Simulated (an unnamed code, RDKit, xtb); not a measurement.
**C3H6F2OSi: ranking a sample of isomers**

A sample of isomers of C3H6F2OSi is drawn. Aim: find which of them has the lowest free energy at 298.15 K, then its properties. The sample is small against all isomers, and the most stable one of this formula need not be in it.

The funnel: GFN2-xTB relaxations, single points with a density functional, relaxations at B3LYP/def2-SVP, harmonic vibrations (at GFN2-xTB), and a last energy at a higher level. All values are calculated.

### Step 1. Drawing up candidates

Isomers were taken from a list of plausible structures; this is a sample, not all of them. That gives 14 candidates.

| label | SMILES | spin |
| --- | --- | --- |
| c080 | C=C(O[SiH3])C(F)F | singlet |
| c123 | F/C=C/CO[SiH2]F | singlet |
| c197 | F[C@@H]1CO[SiH2][C@@H]1F | singlet |
| c228 | FCO[C@]1(F)C[SiH2]1 | singlet |
| c329 | CC([SiH2]O)=C(F)F | singlet |
| c541 | C[C@H](F)C(=O)[SiH2]F | singlet |
| c548 | CC(=O)C[SiH](F)F | singlet |
| c580 | FC[C@]1(F)OC[SiH2]1 | singlet |
| c609 | O=C[C@H](F)C[SiH2]F | singlet |
| c693 | F[SiH2][C@]1(F)CCO1 | singlet |
| c775 | FC(F)[C@@H]1C[SiH2]O1 | singlet |
| c792 | C[Si@H](C=O)C(F)F | singlet |
| c859 | FC(F)=CCO[SiH3] | singlet |
| c906 | F/C=C/O[SiH2]CF | singlet |

Candidates are built by distance geometry, with a force field where one applies, in up to four conformers (letters a to d).

### Step 2. Cheap relaxation of all starts

All 37 starts are relaxed the same way. One of them, c548a (taken from a list of plausible isomers, embedded by distance geometry and MMFF94), in full:

File start.xyz:

```xyz
13
c548a
C      0.729668    -0.887864    -0.317987
C      0.818379    -0.589997    -1.798120
C      1.804481     0.437776    -2.217719
F      2.149635     3.147094    -2.930618
F      0.338163     2.557440    -1.125779
O      0.077358    -1.157222    -2.646271
Si     0.988617     2.145974    -2.499074
H     -0.041402    -1.673795    -0.159181
H      1.712530    -1.242276     0.065190
H      0.419997     0.053527     0.206404
H      2.315757     0.100236    -3.166179
H      2.650065     0.488230    -1.473734
H     -0.034643     2.079394    -3.594713
```

Command:

```console
$ xtb start.xyz --gfn 2 --opt
```

Standard output, cut to the lines that bear on the results:

```text
* xtb version 6.7.1
[...]
          :  # basis functions                  40          :
[...]
          :  # electrons                        42          :
[...]
          :  Hamiltonian                  GFN2-xTB          :
[...]
          :  net charge                          0          :
          :  unpaired electrons                  0          :
[...]
   *** convergence criteria satisfied after 12 iterations ***
[...]
   *** GEOMETRY OPTIMIZATION CONVERGED AFTER 13 ITERATIONS ***
[...]
   *** convergence criteria satisfied after 3 iterations ***
[...]
         ::                     SUMMARY                     ::
         :::::::::::::::::::::::::::::::::::::::::::::::::::::
         :: total energy             -24.863508675016 Eh    ::
         :: gradient norm              0.000530964972 Eh/a0 ::
         :: HOMO-LUMO gap              4.084388976857 eV    ::
         ::.................................................::
         :: SCC energy               -25.066643753900 Eh    ::
         :: -> isotropic ES            0.067013617745 Eh    ::
         :: -> anisotropic ES          0.000509729686 Eh    ::
         :: -> anisotropic XC          0.002017110281 Eh    ::
         :: -> dispersion             -0.008117011390 Eh    ::
         :: repulsion energy           0.203135078885 Eh    ::
         :: add. restraining           0.000000000000 Eh    ::
         :: total charge               0.000000000000 e     ::
         :::::::::::::::::::::::::::::::::::::::::::::::::::::
[...]
        21        2.0000           -0.4054885             -11.0339 (HOMO)
        22                         -0.2553900              -6.9495 (LUMO)
[...]
     #   Z          covCN         q      C6AA      α(0)
     1   6          3.754    -0.144    23.341     6.889
     2   6          2.840     0.234    23.099     7.876
     3   6          3.704    -0.182    24.229     7.037
     4   9          0.705    -0.252    11.797     4.056
     5   9          0.705    -0.252    11.798     4.056
     6   8          0.857    -0.373    21.149     6.166
     7  14          3.241     0.642   126.609    23.329
     8   1          0.925     0.069     2.092     2.262
     9   1          0.925     0.069     2.099     2.266
    10   1          0.925     0.072     2.059     2.244
    11   1          0.925     0.065     2.140     2.287
    12   1          0.924     0.069     2.092     2.262
    13   1          0.924    -0.019     3.400     2.884
[...]
     #   Z sym  total        # sym  WBO       # sym  WBO       # sym  WBO
 ---------------------------------------------------------------------------
     1   6      3.994 --     2      1.008     8      0.982    10      0.963
                             9      0.959
     2   6      3.923 --     6      1.845     3      1.018     1      1.008
     3   6      3.990 --     2      1.018    11      0.966    12      0.960
                             7      0.849
     4   9      1.213 --     7      1.098
     5   9      1.213 --     7      1.101
     6   8      2.067 --     2      1.845
     7  14      3.998 --     5      1.101     4      1.098    13      0.879
                             3      0.849
     8   1      0.995 --     1      0.982
     9   1      0.995 --     1      0.959
    10   1      0.995 --     1      0.963
[...]
molecular dipole:
                 x           y           z       tot (Debye)
 q only:        0.344       0.129       0.252
   full:        0.507      -0.079       0.340       1.564
molecular quadrupole (traceless):
[...]
          | TOTAL ENERGY              -24.863508675016 Eh   |
          | GRADIENT NORM               0.000530964972 Eh/α |
          | HOMO-LUMO GAP               4.084388976857 eV   |
           -------------------------------------------------
[...]
```

### Step 3. Distinct minima at GFN2-xTB

37 of the 37 relaxations converged; 1 ended on a minimum already found. 36 distinct structures remain, the lowest 22 here:

| label | start | SMILES after | spin | energy (kcal/mol) |
| --- | --- | --- | --- | --- |
| c548a | drawn | CC(=O)C[SiH](F)F | singlet | 0.0 |
| c548b | drawn | CC(=O)C[SiH](F)F | singlet | 1.2 |
| c548c | drawn | CC(=O)C[SiH](F)F | singlet | 1.6 |
| c123a | drawn | F/C=C/CO[SiH2]F | singlet | 20.0 |
| c123c | drawn | F/C=C/CO[SiH2]F | singlet | 20.9 |
| c123b | drawn | F/C=C/CO[SiH2]F | singlet | 20.9 |
| c609d | drawn | O=C[C@H](F)C[SiH2]F | singlet | 48.1 |
| c197a | drawn | F[C@@H]1CO[SiH2][C@@H]1F | singlet | 48.5 |
| c693a | drawn | F[SiH2][C@]1(F)CCO1 | singlet | 48.8 |
| c541b | drawn | C[C@H](F)C(=O)[SiH2]F | singlet | 49.4 |
| c609a | drawn | O=C[C@H](F)C[SiH2]F | singlet | 49.8 |
| c541a | drawn | C[C@H](F)C(=O)[SiH2]F | singlet | 49.8 |
| c693b | drawn | F[SiH2][C@]1(F)CCO1 | singlet | 50.1 |
| c609b | drawn | O=C[C@H](F)C[SiH2]F | singlet | 51.6 |
| c609c | drawn | O=C[C@H](F)C[SiH2]F | singlet | 52.0 |
| c329a | drawn | CC([SiH2]O)=C(F)F | singlet | 55.1 |
| c080a | drawn | C=C(O[SiH3])C(F)F | singlet | 55.4 |
| c080b | drawn | C=C(O[SiH3])C(F)F | singlet | 55.6 |
| c329c | drawn | CC([SiH2]O)=C(F)F | singlet | 56.1 |
| c329b | drawn | CC([SiH2]O)=C(F)F | singlet | 56.7 |
| c775a | drawn | FC(F)[C@@H]1C[SiH2]O1 | singlet | 57.5 |
| c775b | drawn | FC(F)[C@@H]1C[SiH2]O1 | singlet | 58.1 |

### Step 4. Second filter: single points

A choice of the minima (the low ones first, few conformers of a pattern, up to a cap) and the lowest that fell apart get a single point at r2SCAN-D4/def2-SVP on the tight-binding geometry, and one at HF/STO-3G for comparison. The lowest singlets are also tried as triplets at the same geometry (label ending in t). The first, c548a:

File input.yaml:

```yaml
crystal:
  periodic: [false, false, false]
  atoms:
    - {symbol: C, position_ang: [0.715623, -0.840679, -0.344262]}
    - {symbol: C, position_ang: [0.839608, -0.652689, -1.831863]}
    - {symbol: C, position_ang: [1.842301, 0.391100, -2.251583]}
    - {symbol: F, position_ang: [2.082621, 3.169511, -2.779569]}
    - {symbol: F, position_ang: [0.341897, 2.515999, -1.128722]}
    - {symbol: O, position_ang: [0.175082, -1.259821, -2.633643]}
    - {symbol: Si, position_ang: [0.967974, 2.050002, -2.526699]}
    - {symbol: H, position_ang: [-0.103896, -1.516644, -0.116489]}
    - {symbol: H, position_ang: [1.641638, -1.256189, 0.048933]}
    - {symbol: H, position_ang: [0.545797, 0.121741, 0.132666]}
    - {symbol: H, position_ang: [2.304374, 0.077607, -3.187773]}
    - {symbol: H, position_ang: [2.621053, 0.505489, -1.496558]}
    - {symbol: H, position_ang: [-0.045467, 2.153090, -3.542219]}
basis:
  gaussian: {orbitals: def2-SVP}
magnetization: {spin_polarized: false, initial_magnetization: 0}
hamiltonian: {xc: r2scan, dispersion: d4}
scf: {lower_state_search: "off"}
```

Command:

```console
$ dft run input.yaml --threads 4 --pin off --max-ram 7830MiB --events-out events.jsonl --progress --plain --runs-dir runs
```

Standard output, cut to the lines that bear on the results:

```text
Warning: RAYON_NUM_THREADS=4 ignored (pool sized by the plan → 4); use --threads N
Functional definition: r2SCAN
  name "r2SCAN"
[...]
1457 factors; their error is unknown
[...]
mean field -18554.10476783 eV, -681.8507737938 hartree, gradient 4.3e-6 eV, S^2 0.000000; 0 other end points of the search recorded, 0 dependent functions left out
reference -18554.10477759 eV, -681.8507741526 hartree; 32, 32 occupied and 100, 100 virtual orbitals, 1457 factors
Total energy: -18554.18046317 eV, -681.8535555464 hartree
Checks for a lower state left out: stability, starts, cluster_reference, orbital_swaps, neighbouring_geometries, increment
```

It took 1.6 s on 4 threads of Arm Neoverse V1, shared host; peak memory 0.17 GiB.

Relative energies in kcal/mol, each column from its lowest structure that stays in one piece:

| label | SMILES | spin | GFN2-xTB | HF/STO-3G | r2SCAN-D4/def2-SVP |
| --- | --- | --- | --- | --- | --- |
| c548a | CC(=O)C[SiH](F)F | singlet | 0.0 | 0.0 | 0.0 |
| c548b | CC(=O)C[SiH](F)F | singlet | 1.2 | 0.0 | 0.9 |
| c123a | F/C=C/CO[SiH2]F | singlet | 20.0 | 36.1 | 51.7 |
| c123c | F/C=C/CO[SiH2]F | singlet | 20.9 | 36.8 | 54.9 |
| c548at | CC(=O)C[SiH](F)F | triplet | – | – | 87.0 |
| c123at | F/C=C/CO[SiH2]F | triplet | – | – | 151.5 |

Measured from c548a, GFN2-xTB misplaces c123c by 34 kcal/mol against r2SCAN-D4/def2-SVP, so minima dropped on its energies alone could hide the lowest isomer.

### Step 5. Relaxing the best candidates

3 candidates are relaxed at B3LYP/def2-SVP (chosen among the lowest in one piece, one conformer a pattern, with other spins of them). The first, c548a:

input.yaml, as its differences from that of step 4:

```diff
@@ -17,5 +17,9 @@
 basis:
-  gaussian: {orbitals: def2-SVP}
-magnetization: {spin_polarized: false, initial_magnetization: 0}
-hamiltonian: {xc: r2scan, dispersion: d4}
-scf: {lower_state_search: "off"}
+  gaussian:
+    orbitals: def2-SVP
+hamiltonian:
+  xc: {name: B3LYP}
+scf:
+  lower_state_search: off
+relax:
+  f_tol: 0.006
```

Command:

```console
$ dft run input.yaml --threads 4 --pin off --max-ram 7830MiB --events-out events.jsonl --progress --plain --runs-dir runs
```

Standard output, cut to the lines that bear on the results:

```text
Warning: RAYON_NUM_THREADS=4 ignored (pool sized by the plan → 4); use --threads N
[...]
Functional definition: B3LYP
  name "B3LYP"
[...]
1408 factors; integrals over basis functions are off by at most 4.4e-4 eV
[...]
mean field -18560.54731144 eV, -682.0875329047 hartree, gradient 2.4e-6 eV, S^2 0.000000; 0 other end points of the search recorded, 0 dependent functions left out
[...]
reference -18560.54755930 eV, -682.0875420133 hartree; 32, 32 occupied and 100, 100 virtual orbitals, 1408 factors
relax step   1: F+E_penalty+E_count = -18560.54731144 eV  Δ(F+E_penalty+E_count) = +0.000e0 eV  max|allowed force component| = 9.115e-1 eV/Å  Δτ_max = 0.0000 Å  (17 SCF iters, accepted)
[...]
relax step   4: F+E_penalty+E_count = -18560.65469338 eV  Δ(F+E_penalty+E_count) = -7.336e-3 eV  max|allowed force component| = 1.160e-1 eV/Å  Δτ_max = 0.0304 Å  (20 SCF iters, accepted)
[...]
Atom 4 at     0.281777     2.467573    -1.104977 Å, force    -0.000657    -0.000930    -0.000553 eV/Å
Atom 5 at     0.171130    -1.277205    -2.617103 Å, force    -0.000174     0.000721     0.000302 eV/Å
Atom 6 at     1.006424     2.071243    -2.501902 Å, force     0.002268     0.003452     0.001591 eV/Å
Atom 7 at    -0.100041    -1.566193    -0.105508 Å, force     0.000176     0.000248     0.000306 eV/Å
Atom 8 at     1.654374    -1.225202     0.099691 Å, force    -0.000360     0.000136    -0.000308 eV/Å
Atom 9 at     0.494928     0.116061     0.163956 Å, force     0.000071    -0.000326    -0.000408 eV/Å
Atom 10 at     2.234383     0.107185    -3.257258 Å, force     0.000225    -0.000136    -0.000062 eV/Å
Atom 11 at     2.658088     0.539051    -1.565972 Å, force    -0.001036     0.001321    -0.000237 eV/Å
Atom 12 at     0.009349     2.147041    -3.586103 Å, force     0.000268    -0.001891     0.000421 eV/Å
Dipole moment:     0.284159    -0.050105     0.182851 e Å
Checks for a lower state left out: stability, starts, cluster_reference, orbital_swaps, neighbouring_geometries, increment
```

Wall time 24 s (4 threads of Arm Neoverse V1, shared host); peak memory 0.3 GiB.

Energy change by step (eV): 0.0000, -0.0918, -0.1000, -0.1074, -0.1084, -0.1088, -0.1089, -0.1090, -0.1091, -0.1092, -0.1092, -0.1091, -0.1092.

After the run. Bond lengths: C1–C2 1.515 Å, C2–C3 1.524 Å, C2–O6 1.211 Å, C3–Si7 1.871 Å, F4–Si7 1.618 Å, F5–Si7 1.623 Å, C1–H8 1.098 Å, C1–H9 1.103 Å, C1–H10 1.103 Å, C3–H11 1.102 Å, C3–H12 1.103 Å, Si7–H13 1.475 Å. Some angles: C1–C2–C3 116.4°, C1–C2–O6 122.7°, C3–C2–O6 120.9°, C2–C3–Si7 111.9°, C3–Si7–F4 108.8°, C3–Si7–F5 108.1°, F4–Si7–F5 106.8°, C2–C1–H8 109.9°, C2–C1–H9 110.2°, C2–C1–H10 109.8°.

### Step 6. After refinement

| label | spin | r2SCAN-D4/def2-SVP (kcal/mol) | B3LYP/def2-SVP, relaxed (kcal/mol) | time |
| --- | --- | --- | --- | --- |
| c548a | singlet | 0.0 | 0.0 | 24 s |
| c123a | singlet | 51.7 | 46.9 | 31 s |
| c548at | triplet | 87.0 | 76.3 | 69 s |

c548a: Bond lengths: C1–C2 1.515 Å, C2–C3 1.524 Å, C2–O6 1.211 Å, C3–Si7 1.871 Å, F4–Si7 1.618 Å, F5–Si7 1.623 Å, C1–H8 1.098 Å, C1–H9 1.103 Å, C1–H10 1.103 Å, C3–H11 1.102 Å, C3–H12 1.103 Å, Si7–H13 1.475 Å. Some angles: C1–C2–C3 116.4°, C1–C2–O6 122.7°, C3–C2–O6 120.9°, C2–C3–Si7 111.9°, C3–Si7–F4 108.8°, C3–Si7–F5 108.1°, F4–Si7–F5 106.8°, C2–C1–H8 109.9°, C2–C1–H9 110.2°, C2–C1–H10 109.8°.

c123a: Bond lengths: C1–C2 1.330 Å, C2–C3 1.499 Å, C1–F4 1.339 Å, C3–O6 1.417 Å, F5–Si7 1.625 Å, O6–Si7 1.652 Å, C1–H8 1.092 Å, C2–H9 1.095 Å, C3–H10 1.110 Å, C3–H11 1.108 Å, Si7–H12 1.486 Å, Si7–H13 1.478 Å. Some angles: C1–C2–C3 123.9°, C2–C1–F4 122.0°, C2–C3–O6 111.3°, C3–O6–Si7 126.8°, F5–Si7–O6 110.3°, C1–C2–H9 119.1°, C3–C2–H9 117.0°, C2–C1–H8 124.7°, F4–C1–H8 113.2°, C2–C3–H10 109.4°.

c548at: Bond lengths: C1–C2 1.514 Å, C2–C3 1.524 Å, C2–O6 1.318 Å, C3–Si7 1.870 Å, F4–Si7 1.621 Å, F5–Si7 1.624 Å, C1–H8 1.100 Å, C1–H9 1.109 Å, C1–H10 1.099 Å, C3–H11 1.104 Å, C3–H12 1.110 Å, Si7–H13 1.476 Å. Some angles: C1–C2–C3 119.5°, C1–C2–O6 115.1°, C3–C2–O6 112.5°, C2–C3–Si7 108.8°, C3–Si7–F4 109.3°, C3–Si7–F5 109.4°, F4–Si7–F5 106.2°, C2–C1–H8 110.9°, C2–C1–H9 111.2°, C2–C1–H10 109.1°.

### Step 7. Vibrations and thermal terms

The lowest few in one piece go on as finalists. In this search the thermal terms come from GFN2-xTB at its own nearest minimum. The first, c548a:

File start.xyz:

```xyz
13
c548a
C      0.705167    -0.851853    -0.320399
C      0.836315    -0.658341    -1.816965
C      1.826392     0.404804    -2.277419
F      2.150318     3.184353    -2.767823
F      0.281777     2.467573    -1.104977
O      0.171130    -1.277205    -2.617103
Si     1.006424     2.071243    -2.501902
H     -0.100041    -1.566193    -0.105508
H      1.654374    -1.225202     0.099691
H      0.494928     0.116061     0.163956
H      2.234383     0.107185    -3.257258
H      2.658088     0.539051    -1.565972
H      0.009349     2.147041    -3.586103
```

Command:

```console
$ xtb start.xyz --gfn 2 --ohess tight
```

Standard output, cut to the lines that bear on the results:

```text
* xtb version 6.7.1
[...]
          :  # basis functions                  40          :
[...]
          :  # electrons                        42          :
[...]
          :  Hamiltonian                  GFN2-xTB          :
[...]
          :  net charge                          0          :
          :  unpaired electrons                  0          :
[...]
   *** convergence criteria satisfied after 12 iterations ***
[...]
   *** GEOMETRY OPTIMIZATION CONVERGED AFTER 13 ITERATIONS ***
[...]
   *** convergence criteria satisfied after 3 iterations ***
[...]
         ::                     SUMMARY                     ::
         :::::::::::::::::::::::::::::::::::::::::::::::::::::
         :: total energy             -24.863509896542 Eh    ::
         :: gradient norm              0.000058047988 Eh/a0 ::
         :: HOMO-LUMO gap              4.085264904920 eV    ::
         ::.................................................::
         :: SCC energy               -25.066630170877 Eh    ::
         :: -> isotropic ES            0.067048915869 Eh    ::
         :: -> anisotropic ES          0.000500731545 Eh    ::
         :: -> anisotropic XC          0.002014059629 Eh    ::
         :: -> dispersion             -0.008117565860 Eh    ::
         :: repulsion energy           0.203120274335 Eh    ::
         :: add. restraining           0.000000000000 Eh    ::
         :: total charge              -0.000000000000 e     ::
         :::::::::::::::::::::::::::::::::::::::::::::::::::::
[...]
        21        2.0000           -0.4053993             -11.0315 (HOMO)
        22                         -0.2552687              -6.9462 (LUMO)
[...]
molecular dipole:
                 x           y           z       tot (Debye)
 q only:        0.358       0.128       0.240
   full:        0.522      -0.079       0.325       1.576
molecular quadrupole (traceless):
[...]
          | TOTAL ENERGY              -24.863509896557 Eh   |
          | TOTAL ENTHALPY            -24.766280092606 Eh   |
          | TOTAL FREE ENERGY         -24.810794527495 Eh   |
          | GRADIENT NORM               0.000058053949 Eh/α |
[...]
```

### Step 8. Zero-point energy and free-energy terms

As xtb prints them, at 298.15 K, with its own treatment of low modes:

| label | SMILES | spin | lowest mode (cm⁻¹) | zero-point (kcal/mol) | G − E (kcal/mol) |
| --- | --- | --- | --- | --- | --- |
| c548a | CC(=O)C[SiH](F)F | singlet | 35 | 54.7 | 33.1 |
| c123a | F/C=C/CO[SiH2]F | singlet | 18 | 53.2 | 31.4 |
| c548at | CC(=O)C[SiH](F)F | triplet | 77 | 52.9 | 31.6 |

### Step 9. Energies at the top level

Each finalist gets a single point at CCSD(T)/def2-SVP + MP2/def2-TZVPP - MP2/def2-SVP.

c548a, CCSD(T)/def2-SVP:

File input.yaml:

```yaml
crystal:
  periodic: [false, false, false]
  atoms:
    - symbol: C
      position_ang: [0.705167, -0.851853, -0.320399]
    - symbol: C
      position_ang: [0.836315, -0.658341, -1.816965]
    - symbol: C
      position_ang: [1.826392, 0.404804, -2.277419]
    - symbol: F
      position_ang: [2.150318, 3.184353, -2.767823]
    - symbol: F
      position_ang: [0.281777, 2.467573, -1.104977]
    - symbol: O
      position_ang: [0.171130, -1.277205, -2.617103]
    - symbol: Si
      position_ang: [1.006424, 2.071243, -2.501902]
    - symbol: H
      position_ang: [-0.100041, -1.566193, -0.105508]
    - symbol: H
      position_ang: [1.654374, -1.225202, 0.099691]
    - symbol: H
      position_ang: [0.494928, 0.116061, 0.163956]
    - symbol: H
      position_ang: [2.234383, 0.107185, -3.257258]
    - symbol: H
      position_ang: [2.658088, 0.539051, -1.565972]
    - symbol: H
      position_ang: [0.009349, 2.147041, -3.586103]
basis:
  gaussian:
    orbitals: def2-SVP
correlation:
  method: ccsd_t
  frozen_orbitals: {Si: 5, C: 1, O: 1, H: 0, F: 1}
```

Command:

```console
$ dft run input.yaml --threads 4 --pin off --max-ram 7830MiB --events-out events.jsonl --progress --plain --runs-dir runs
```

Standard output, cut to the lines that bear on the results:

```text
Warning: RAYON_NUM_THREADS=4 ignored (pool sized by the plan → 4); use --threads N
Functional definition: HF
  name "HF"
[...]
1298 factors; integrals over basis functions are off by at most 1.2e-3 eV
[...]
mean field -18490.44564035 eV, -679.5113440085 hartree, gradient 3.0e-6 eV, S^2 0.000000; 0 other end points of the search recorded, 0 dependent functions left out
11 core orbitals not correlated: weight in the atoms' cores, before any rotation towards them, 1.000 or more for the frozen orbitals, at most 0.000 for the correlated occupied ones
reference -18490.44564035 eV, -679.5113440085 hartree; 21, 21 occupied and 100, 100 virtual orbitals, 1298 factors
second order -28.67927857 eV of doubles, -0.00000000 eV of singles
cycle   1  -29.04812129 eV  change   -3.7e-1 eV  update   1.3e-1
[...]
cycle   9  -29.93654065 eV  change   -2.5e-5 eV  update   3.5e-5
perturbative correction -0.77166582 eV, -0.0283581957 hartree
Total energy: -18521.15384681 eV, -680.6398497812 hartree
```

Run time: 22 s. Hardware: 4 threads of Arm Neoverse V1, shared host; peak memory 0.97 GiB.

[end of part 1 of 2]
